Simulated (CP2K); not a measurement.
# Pade/SZV-MOLOPT-SR-GTH (core potential) run of CH3Cl3Si (methyltrichlorosilane)

What is the energy change on altering one bond length of CH3Cl3Si (methyltrichlorosilane) at Pade/SZV-MOLOPT-SR-GTH (core potential)? 

The calculation is run with CP2K 2026.2.

1 further run of the same task is left out (set aside as unsound or not needed).

## (1) The molecule

CH3Cl3Si has 8 atoms, charge 0, and is taken as a singlet. As SMILES, `C[Si](Cl)(Cl)Cl`. The coordinates come from a PBE0-D4/def2-TZVP relaxation.

Bond lengths: C1–Si2 1.841 Å, Si2–Cl3 2.039 Å, Si2–Cl4 2.039 Å, Si2–Cl5 2.039 Å, C1–H6 1.092 Å, C1–H7 1.092 Å, C1–H8 1.092 Å. Some angles: C1–Si2–Cl3 110.7°, C1–Si2–Cl4 110.7°, C1–Si2–Cl5 110.6°, Cl3–Si2–Cl4 108.3°, Cl3–Si2–Cl5 108.3°, Cl4–Si2–Cl5 108.3°, Si2–C1–H6 110.0°, Si2–C1–H7 110.0°, Si2–C1–H8 110.0°, H6–C1–H7 109.0°.

## (2) The energy at Pade/SZV-MOLOPT-SR-GTH (core potential)

Contents of job.inp:

```
&GLOBAL
  PROJECT_NAME job
  RUN_TYPE ENERGY
  PRINT_LEVEL MEDIUM
&END GLOBAL
&FORCE_EVAL
  METHOD QUICKSTEP
  &DFT
    BASIS_SET_FILE_NAME BASIS_MOLOPT
    POTENTIAL_FILE_NAME GTH_POTENTIALS
    &QS
      METHOD GPW
      EPS_DEFAULT 1.0E-10
    &END QS
    &MGRID
      CUTOFF 400
      REL_CUTOFF 50
      NGRIDS 4
    &END MGRID
    &POISSON
      PERIODIC NONE
      POISSON_SOLVER MULTIPOLE
    &END POISSON
    &SCF
      SCF_GUESS ATOMIC
      EPS_SCF 1.0E-06
      MAX_SCF 50
      &OT
        MINIMIZER DIIS
        PRECONDITIONER FULL_SINGLE_INVERSE
      &END OT
      &OUTER_SCF
        EPS_SCF 1.0E-06
        MAX_SCF 10
      &END OUTER_SCF
    &END SCF
    &XC
      &XC_FUNCTIONAL PADE
      &END XC_FUNCTIONAL
    &END XC
    &PRINT
      &MOMENTS
        PERIODIC F
        REFERENCE COM
        MAX_MOMENT 1
      &END MOMENTS
      &MO_CUBES
        NLUMO 5
        NHOMO -1
        WRITE_CUBE F
      &END MO_CUBES
      &HIRSHFELD OFF
      &END HIRSHFELD
    &END PRINT
  &END DFT
  &SUBSYS
    &CELL
      ABC 11 10.6 11.1
      PERIODIC NONE
    &END CELL
    &COORD
      UNIT bohr
      C     -1.3774214    -0.5283674     1.2965411
      Si     1.0750652     0.3739768    -0.9990982
      Cl     4.4605095    -1.2094247    -0.0634948
      Cl     0.1245330    -0.8116374    -4.5395001
      Cl     1.5140486     4.2008612    -1.0843249
      H     -1.5958737    -2.5798541     1.3243201
      H     -0.8471642     0.1154623     3.1838106
      H     -3.1796532     0.3310800     0.7762995
    &END COORD
    &TOPOLOGY
      &CENTER_COORDINATES
      &END CENTER_COORDINATES
    &END TOPOLOGY
    &KIND C
      BASIS_SET SZV-MOLOPT-SR-GTH-q4
      POTENTIAL GTH-PADE-q4
    &END KIND
    &KIND Si
      BASIS_SET SZV-MOLOPT-SR-GTH-q4
      POTENTIAL GTH-PADE-q4
    &END KIND
    &KIND Cl
      BASIS_SET SZV-MOLOPT-SR-GTH-q7
      POTENTIAL GTH-PADE-q7
    &END KIND
    &KIND H
      BASIS_SET SZV-MOLOPT-SR-GTH-q1
      POTENTIAL GTH-PADE-q1
    &END KIND
  &END SUBSYS
&END FORCE_EVAL
```

On the command line:

```console
$ OMP_NUM_THREADS=1 cp2k.psmp -i job.inp -o job.out
```

Log:

```text
CP2K| version string:                                       CP2K version 2026.2
[...]
 GLOBAL| Method name                                                        CP2K
[...]
 GLOBAL| Run type                                                         ENERGY
[...]
 DFT| Spin restricted Kohn-Sham (RKS) calculation                            RKS
 DFT| Multiplicity                                                             1
[...]
 DFT| Charge                                                                   0
[...]
 FUNCTIONAL| PADE:
 QS| Method:                                                                 GPW
[...]
 QS| Density cutoff [a.u.]:                                                200.0
[...]
 QS| Relative density cutoff [a.u.]:                                        25.0
[...]
                             - Atoms:                                          8
[...]
                             - Spherical basis functions:                     23
[...]
 Number of electrons:                                                         32
[...]
     1 OT DIIS     0.80E-01    0.6     0.19908964       -54.8487180131 -5.48E+01
[...]
    21 OT DIIS     0.80E-01    0.9     0.00000084       -56.2497291483 -9.83E-11
  *** SCF run converged in    21 steps ***
[...]
  Overlap energy of the core charge distribution:               0.00000167858996
  Self energy of the core charge distribution:               -128.56971619420307
  Core Hamiltonian energy:                                     31.90170495724663
  Hartree energy:                                              53.11363305114749
  Exchange-correlation energy:                                -12.69535264104764
  Total energy:                                               -56.24972914826662
[...]
                     Mulliken Population Analysis
 #  Atom  Element  Kind  Atomic population                           Net charge
       1     C        1          4.463972                             -0.463972
       2     Si       2          3.354980                              0.645020
       3     Cl       3          7.221212                             -0.221212
       4     Cl       3          7.221039                             -0.221039
       5     Cl       3          7.220310                             -0.220310
       6     H        4          0.839679                              0.160321
       7     H        4          0.839448                              0.160552
       8     H        4          0.839360                              0.160640
 # Total charge                             32.000000                 -0.000000
[...]
  Dipole moment [Debye]
    X= -0.2223394E+01 Y= -0.8085942E+00 Z=  0.2079011E+01  Total=      3.1495382
[...]
 HOMO - LUMO gap [eV] :    6.746105
 ENERGY| Total FORCE_EVAL ( QS ) energy [hartree]            -56.249729148266617
[...]
```

It took 20 s on 1 thread of Arm Neoverse N1, shared host; peak memory 0.84 GiB.

## (3) The distorted shape, same level

Contents of molecule.inp:

```
&GLOBAL
 PROJECT_NAME molecule
 RUN_TYPE ENERGY
 PRINT_LEVEL MEDIUM
&END GLOBAL

&FORCE_EVAL
 METHOD Quickstep
 &DFT
  BASIS_SET_FILE_NAME BASIS_MOLOPT
  POTENTIAL_FILE_NAME GTH_POTENTIALS
  &QS
   METHOD GPW
   EPS_DEFAULT 1.0E-10
  &END QS
  &MGRID
   CUTOFF 400
   REL_CUTOFF 50
   NGRIDS 4
  &END MGRID
  &POISSON
   PERIODIC NONE
   POISSON_SOLVER MULTIPOLE
  &END POISSON
  &SCF
   SCF_GUESS ATOMIC
   EPS_SCF 1.0E-06
   MAX_SCF 50
   &OT
    MINIMIZER DIIS
    PRECONDITIONER FULL_ALL
   &END OT
   &OUTER_SCF
    EPS_SCF 1.0E-06
    MAX_SCF 5
   &END OUTER_SCF
  &END SCF
  &XC
   &XC_FUNCTIONAL PADE
   &END XC_FUNCTIONAL
  &END XC
  &PRINT
   &MOMENTS
    PERIODIC F
    REFERENCE COM
    MAX_MOMENT 1
   &END MOMENTS
   &MO_CUBES
    NLUMO 5
    NHOMO -1
    WRITE_CUBE F
   &END MO_CUBES
   &HIRSHFELD OFF
   &END HIRSHFELD
  &END PRINT
 &END DFT
 &SUBSYS
  &CELL
   ABC 11 10.6 12.6
   PERIODIC NONE
  &END CELL
  &COORD
   C     -0.326503     0.222316     2.184889
   Si     0.971297     0.699816     0.970089
   Cl     2.762797    -0.138084     1.465189
   Cl     0.065900    -0.429500    -2.402200
   Cl     1.203597     2.724916     0.924989
   H     -0.442103    -0.863284     2.199589
   H     -0.045903     0.563016     3.183589
   H     -1.280203     0.677116     1.909589
  &END COORD
  &TOPOLOGY
   &CENTER_COORDINATES
   &END CENTER_COORDINATES
  &END TOPOLOGY
  &KIND C
   BASIS_SET SZV-MOLOPT-SR-GTH-q4
   POTENTIAL GTH-PADE-q4
  &END KIND
  &KIND Si
   BASIS_SET SZV-MOLOPT-SR-GTH-q4
   POTENTIAL GTH-PADE-q4
  &END KIND
  &KIND Cl
   BASIS_SET SZV-MOLOPT-SR-GTH-q7
   POTENTIAL GTH-PADE-q7
  &END KIND
  &KIND H
   BASIS_SET SZV-MOLOPT-SR-GTH-q1
   POTENTIAL GTH-PADE-q1
  &END KIND
 &END SUBSYS
&END FORCE_EVAL
```

On the command line:

```console
$ OMP_NUM_THREADS=1 cp2k.psmp -i molecule.inp -o molecule.out
```

Log, shortened:

```text
CP2K| version string:                                       CP2K version 2026.2
[...]
 GLOBAL| Method name                                                        CP2K
[...]
 GLOBAL| Run type                                                         ENERGY
[...]
 DFT| Spin restricted Kohn-Sham (RKS) calculation                            RKS
 DFT| Multiplicity                                                             1
[...]
 DFT| Charge                                                                   0
[...]
 FUNCTIONAL| PADE:
 QS| Method:                                                                 GPW
[...]
 QS| Density cutoff [a.u.]:                                                200.0
[...]
 QS| Relative density cutoff [a.u.]:                                        25.0
[...]
                             - Atoms:                                          8
[...]
                             - Spherical basis functions:                     23
[...]
 Number of electrons:                                                         32
[...]
     1 OT DIIS     0.15E+00    0.7     0.21883867       -54.7476785348 -5.47E+01
[...]
    43 OT DIIS     0.15E+00    1.0     0.00000085       -56.1561195944 -6.03E-11
  *** SCF run converged in    43 steps ***
[...]
  Overlap energy of the core charge distribution:               0.00000167750522
  Self energy of the core charge distribution:               -128.56971619420307
  Core Hamiltonian energy:                                     31.69149614581500
  Hartree energy:                                              53.27691278954551
  Exchange-correlation energy:                                -12.55481401309282
  Total energy:                                               -56.15611959443015
[...]
                     Mulliken Population Analysis
 #  Atom  Element  Kind  Atomic population                           Net charge
       1     C        1          4.464813                             -0.464813
       2     Si       2          3.427676                              0.572324
       3     Cl       3          7.169333                             -0.169333
       4     Cl       3          7.281499                             -0.281499
[...]
  Dipole moment [Debye]
    X= -0.1078088E+01 Y=  0.4936191E+00 Z=  0.5650596E+01  Total=      5.7736613
[...]
 HOMO - LUMO gap [eV] :    0.010399
 ENERGY| Total FORCE_EVAL ( QS ) energy [hartree]            -56.156119594430152
[...]
```

It took 47 s on 1 thread of Arm Neoverse N1, shared host; peak memory 0.97 GiB.

## (4) Results

Level: Pade/SZV-MOLOPT-SR-GTH (core potential).

| quantity | value |
| --- | --- |
| first shape: total energy | -56.24973 Eh |
| first shape: dipole moment | 3.15 D |
| first shape: HOMO energy | -7.20 eV |
| first shape: LUMO energy | -0.45 eV |
| first shape: HOMO–LUMO gap | 6.75 eV |
| distorted shape: total energy | -56.15612 Eh |
| distorted shape: dipole moment | 5.77 D |
| distorted shape: HOMO energy | -4.91 eV |
| distorted shape: LUMO energy | -4.90 eV |
| distorted shape: HOMO–LUMO gap | 0.01 eV |
| energy change with the Si2–Cl4 bond stretched from 2.039 to 3.670 Å | 2.547 eV |

In words: One bond (distorted shape) is far stretched, which a spin-restricted single reference describes badly; a broken-symmetry solution may lie lower. With the Si2–Cl4 bond stretched from 2.039 to 3.670 Å the energy rises by 2.55 eV (246 kJ/mol). The first shape isn't relaxed at this level, so the change isn't measured from a minimum. A restricted reference can't describe the breaking bond well at this length. The minimal basis adds a large error of its own.
